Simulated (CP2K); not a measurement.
# CHClGeNO (SMILES O=C=[N][GeH][Cl]): PM3

What is the vertical ionisation energy of CHClGeNO at PM3? 

Program for the calculation: CP2K 2026.2.

7 further runs of the same task are left out: 2 that didn't finish, 5 set aside as unsound or not needed. Runs told in other sessions of the task aren't counted.

## Step 1: The molecule

The species is CHClGeNO (6 atoms), meant as a doublet with charge 0. As SMILES, `O=C=[N][GeH][Cl]`. The coordinates come from a PBE0-D4/def2-TZVP relaxation. This is one conformer, not always the lowest.

Bond lengths: O1–C2 1.162 Å, C2–N3 1.206 Å, N3–Ge4 1.830 Å, Ge4–Cl5 2.157 Å, Ge4–H6 1.549 Å. Angles: O1–C2–N3 176.3°, C2–N3–Ge4 138.6°, N3–Ge4–Cl5 107.6°, N3–Ge4–H6 105.4°, Cl5–Ge4–H6 108.2°.

## Step 2: A single-point energy at PM3

molecule.xyz

```xyz
6

O      0.024100    -1.617100    -2.245100
C     -0.242900    -1.020000    -1.284700
N     -0.575200    -0.454300    -0.273000
Ge    -0.153300     1.067300     0.651100
Cl     1.946900     0.976200     1.132800
H     -0.957700     0.983900     1.972700
```

mol.inp

```
&GLOBAL
 PROJECT mol
 RUN_TYPE ENERGY
 PRINT_LEVEL MEDIUM
&END GLOBAL
&FORCE_EVAL
 METHOD QS
 &DFT
  MULTIPLICITY 2
  UKS T
  &QS
   METHOD PM3
   EPS_DEFAULT 1.0E-10
   &SE
    &COULOMB
     CUTOFF [angstrom] 50
     RC_RANGE [angstrom] 0
    &END COULOMB
    &EXCHANGE
     CUTOFF [angstrom] 50
     RC_RANGE [angstrom] 0
    &END EXCHANGE
   &END SE
  &END QS
  &POISSON
   PERIODIC NONE
   POISSON_SOLVER ANALYTIC
  &END POISSON
  &SCF
   SCF_GUESS ATOMIC
   EPS_SCF 1.0E-06
   MAX_SCF 80
   ADDED_MOS 2
   &DIAGONALIZATION
    ALGORITHM STANDARD
   &END DIAGONALIZATION
   &MIXING
    METHOD DIRECT_P_MIXING
    ALPHA 0.4
   &END MIXING
  &END SCF
  &PRINT
   &MOMENTS
    PERIODIC F
    REFERENCE COM
    MAX_MOMENT 1
   &END MOMENTS
   &MO ON
    ENERGIES T
    OCCUPATION_NUMBERS T
    NDIGITS 6
    &EACH
     QS_SCF 0
    &END EACH
    ADD_LAST NUMERIC
   &END MO
   &HIRSHFELD OFF
   &END HIRSHFELD
  &END PRINT
 &END DFT
 &SUBSYS
  &CELL
   ABC 10.9 10.7 12.2
   PERIODIC NONE
  &END CELL
  &TOPOLOGY
   COORD_FILE_NAME molecule.xyz
   COORD_FILE_FORMAT XYZ
   &CENTER_COORDINATES
   &END CENTER_COORDINATES
  &END TOPOLOGY
 &END SUBSYS
&END FORCE_EVAL
```

Command:

```sh
$ OMP_NUM_THREADS=1 cp2k.psmp -i mol.inp -o mol.out
```

Log:

```text
CP2K| version string:                                       CP2K version 2026.2
 CP2K| Input file name                                                   mol.inp

 GLOBAL| Basis set file name                                           BASIS_SET
 GLOBAL| Potential file name                                           POTENTIAL
 GLOBAL| Coordinate file name                                       molecule.xyz
 GLOBAL| Method name                                                        CP2K
 GLOBAL| Project name                                                        mol
 GLOBAL| Run type                                                         ENERGY
 GLOBAL| FFT library                                                       FFTW3
 GLOBAL| Diagonalization library                                       ScaLAPACK
 GLOBAL| Global print level                                               MEDIUM
 GLOBAL| Total number of message passing processes                             1
 GLOBAL| Number of threads for this process                                    1
 GLOBAL| CPU model name                                                  UNKNOWN

 CELL| Volume [angstrom^3]:                                          1422.886000
 CELL| Vector a [angstrom]:      10.900     0.000     0.000   |a| =    10.900000
 CELL| Vector b [angstrom]:       0.000    10.700     0.000   |b| =    10.700000
 CELL| Vector c [angstrom]:       0.000     0.000    12.200   |c| =    12.200000
 CELL| Angle (b,c), alpha [degree]:                                    90.000000
 CELL| Angle (a,c), beta  [degree]:                                    90.000000
 CELL| Angle (a,b), gamma [degree]:                                    90.000000
 CELL| Numerically orthorhombic:                                             YES
 CELL| Periodicity                                                          NONE

 GENERATE|  Preliminary Number of Bonds generated:                             0
 GENERATE|  Achieved consistency in connectivity generation.

                                   2008 - 2015

 SEMIEMPIRICAL|                             Coulomb Integral cutoff/taper values
 SEMIEMPIRICAL| Cutoff [a.u.]                                             94.486
 SEMIEMPIRICAL| Taper  [a.u.]                                             94.486
 SEMIEMPIRICAL| Range  [a.u.]                                              0.000

 SEMIEMPIRICAL|                            Exchange Integral cutoff/taper values
 SEMIEMPIRICAL| Cutoff [a.u.]                                             94.486
 SEMIEMPIRICAL| Taper  [a.u.]                                             94.486
 SEMIEMPIRICAL| Range  [a.u.]                                              0.000

 ATOMIC KIND INFORMATION

  1. Atomic kind: O                                     Number of atoms:       1

     Orbital Basis Set                                             Oxygen_STO-6G

       Number of orbital shell sets:                                           2
       Number of orbital shells:                                               2
       Number of primitive Cartesian functions:                               12
       Number of Cartesian basis functions:                                    4
       Number of spherical basis functions:                                    4
       Norm type:                                                              2

     AE Potential information for                                         Oxygen
       Gaussian exponent of the core charge distribution:               3.753049
       Electronic configuration (s p d ...):                       2   4   0   0

  2. Atomic kind: C                                     Number of atoms:       1

     Orbital Basis Set                                             Carbon_STO-6G

       Number of orbital shell sets:                                           2
       Number of orbital shells:                                               2
       Number of primitive Cartesian functions:                               12
       Number of Cartesian basis functions:                                    4
       Number of spherical basis functions:                                    4
       Norm type:                                                              2

     AE Potential information for                                         Carbon
       Gaussian exponent of the core charge distribution:               3.373250
       Electronic configuration (s p d ...):                       2   2   0   0

  3. Atomic kind: N                                     Number of atoms:       1

     Orbital Basis Set                                           Nitrogen_STO-6G

       Number of orbital shell sets:                                           2
       Number of orbital shells:                                               2
       Number of primitive Cartesian functions:                               12
       Number of Cartesian basis functions:                                    4
       Number of spherical basis functions:                                    4
       Norm type:                                                              2

     AE Potential information for                                       Nitrogen
       Gaussian exponent of the core charge distribution:               3.555556
       Electronic configuration (s p d ...):                       2   3   0   0

  4. Atomic kind: Ge                                    Number of atoms:       1

     Orbital Basis Set                                          Germanium_STO-6G

[... 116 lines left out ...]
  Step     Update method      Time    Convergence         Total energy    Change
[... 30 lines left out ...]
  *** SCF run converged in    28 steps ***

  Core-core repulsion energy [eV]:                           1471.76758292250770
  Core Hamiltonian energy [eV]:                             -1568.91451089974998
  Two-electron integral energy [eV]:                        -1794.41352241820823
  Electronic energy [eV]:                                   -2466.12127210885410

  Total energy [eV]:                                         -994.35368918634640

  Atomic reference energy [eV]:                               992.76069434121632
  Heat of formation [kcal/mol]:                               -36.73533673262620

 MO| ALPHA EIGENVALUES AND OCCUPATION NUMBERS
 MO|
 MO|  Index      Eigenvalue [a.u.]        Eigenvalue [eV]             Occupation
 MO|      1              -2.020996             -54.994109               1.000000
 MO|      2              -1.420330             -38.649139               1.000000
 MO|      3              -1.135009             -30.885171               1.000000
[... 12 lines of this table left out ...]
 MO|     16              -0.032468              -0.883503               0.000000
 MO| Sum:                                                              14.000000
 MO| E(Fermi):           -0.353799 a.u.         -9.627358 eV
 MO| Band gap:            0.301346 a.u.          8.200039 eV

 MO| BETA EIGENVALUES AND OCCUPATION NUMBERS
 MO|
 MO|  Index      Eigenvalue [a.u.]        Eigenvalue [eV]             Occupation
 MO|      1              -2.018686             -54.931236               1.000000
 MO|      2              -1.419835             -38.635670               1.000000
 MO|      3              -1.133832             -30.853134               1.000000
[... 11 lines of this table left out ...]
 MO|     15              -0.036712              -0.998978               0.000000
 MO| Sum:                                                              13.000000
 MO| E(Fermi):           -0.388387 a.u.        -10.568541 eV
 MO| Band gap:            0.307605 a.u.          8.370347 eV

 POPULATION ANALYSIS

 # Atom  Element  Kind  Atomic population (alpha,beta)   Net charge  Spin moment
      1     O        1           3.136829     3.106100    -0.242929     0.030729
      2     C        2           1.844584     1.819481     0.335934     0.025103
      3     N        3           2.689118     2.690637    -0.379755    -0.001519
      4     Ge       4           2.181361     1.234950     0.583689     0.946411
      5     Cl       5           3.632470     3.611721    -0.244191     0.020749
      6     H        6           0.515637     0.537110    -0.052747    -0.021474
 # Total charge and spin        14.000000    13.000000    -0.000000

 SE_DIPOLE| Dipole type                                             non-periodic
 SE_DIPOLE| Moment [a.u.]           0.65102479      -0.70595685      -0.21975790
 SE_DIPOLE| Moment [Debye]          1.65473981      -1.79436316      -0.55856881
 SE_DIPOLE| Derivative [a.u.]       0.00000000       0.00000000       0.00000000

 ENERGY| Total FORCE_EVAL ( QS ) energy [hartree]            -36.541827289197840

 MEMORY| Estimated peak process memory [MiB]                                 138

 -------------------------------------------------------------------------------
 ----                             MULTIGRID INFO                            ----
 -------------------------------------------------------------------------------
 total grid count     :          4422              cutoff [a.u.]            1.00

 -------------------------------------------------------------------------------
 -                                                                             -
 -                                T I M I N G                                  -
 -                                                                             -
 -------------------------------------------------------------------------------
 SUBROUTINE                       CALLS  ASD         SELF TIME        TOTAL TIME
                                MAXIMUM       AVERAGE  MAXIMUM  AVERAGE  MAXIMUM
 CP2K                                 1  1.0    0.002    0.002    0.057    0.057
 qs_energies                          1  2.0    0.000    0.000    0.050    0.050
 scf_env_do_scf                       1  3.0    0.000    0.000    0.048    0.048
 scf_env_do_scf_inner_loop           28  4.0    0.001    0.001    0.048    0.048
 qs_scf_new_mos                      28  5.0    0.000    0.000    0.035    0.035
 calculate_dm_sparse                 56  6.0    0.000    0.000    0.022    0.022
 cp_dbcsr_plus_fm_fm_t               56  7.0    0.000    0.000    0.022    0.022
 dbcsr_multiply_generic              56  8.0    0.001    0.001    0.017    0.017
 qs_ks_update_qs_env                 28  5.0    0.000    0.000    0.010    0.010
 rebuild_ks_matrix                   28  6.0    0.000    0.000    0.009    0.009
 build_se_fock_matrix                28  7.0    0.000    0.000    0.009    0.009
 make_m2s                           112  9.0    0.001    0.001    0.009    0.009
 build_fock_matrix_coulomb           28  8.0    0.001    0.001    0.008    0.008
 dbcsr_finalize                     971 10.3    0.002    0.002    0.006    0.006
 dbcsr_complete_redistribute        168  8.3    0.002    0.002    0.005    0.005
 -------------------------------------------------------------------------------

 -------------------------------------------------------------------------------
```

It took 0.26 s on 1 thread of Arm Neoverse V2, shared host.

[end of part 1 of 2]
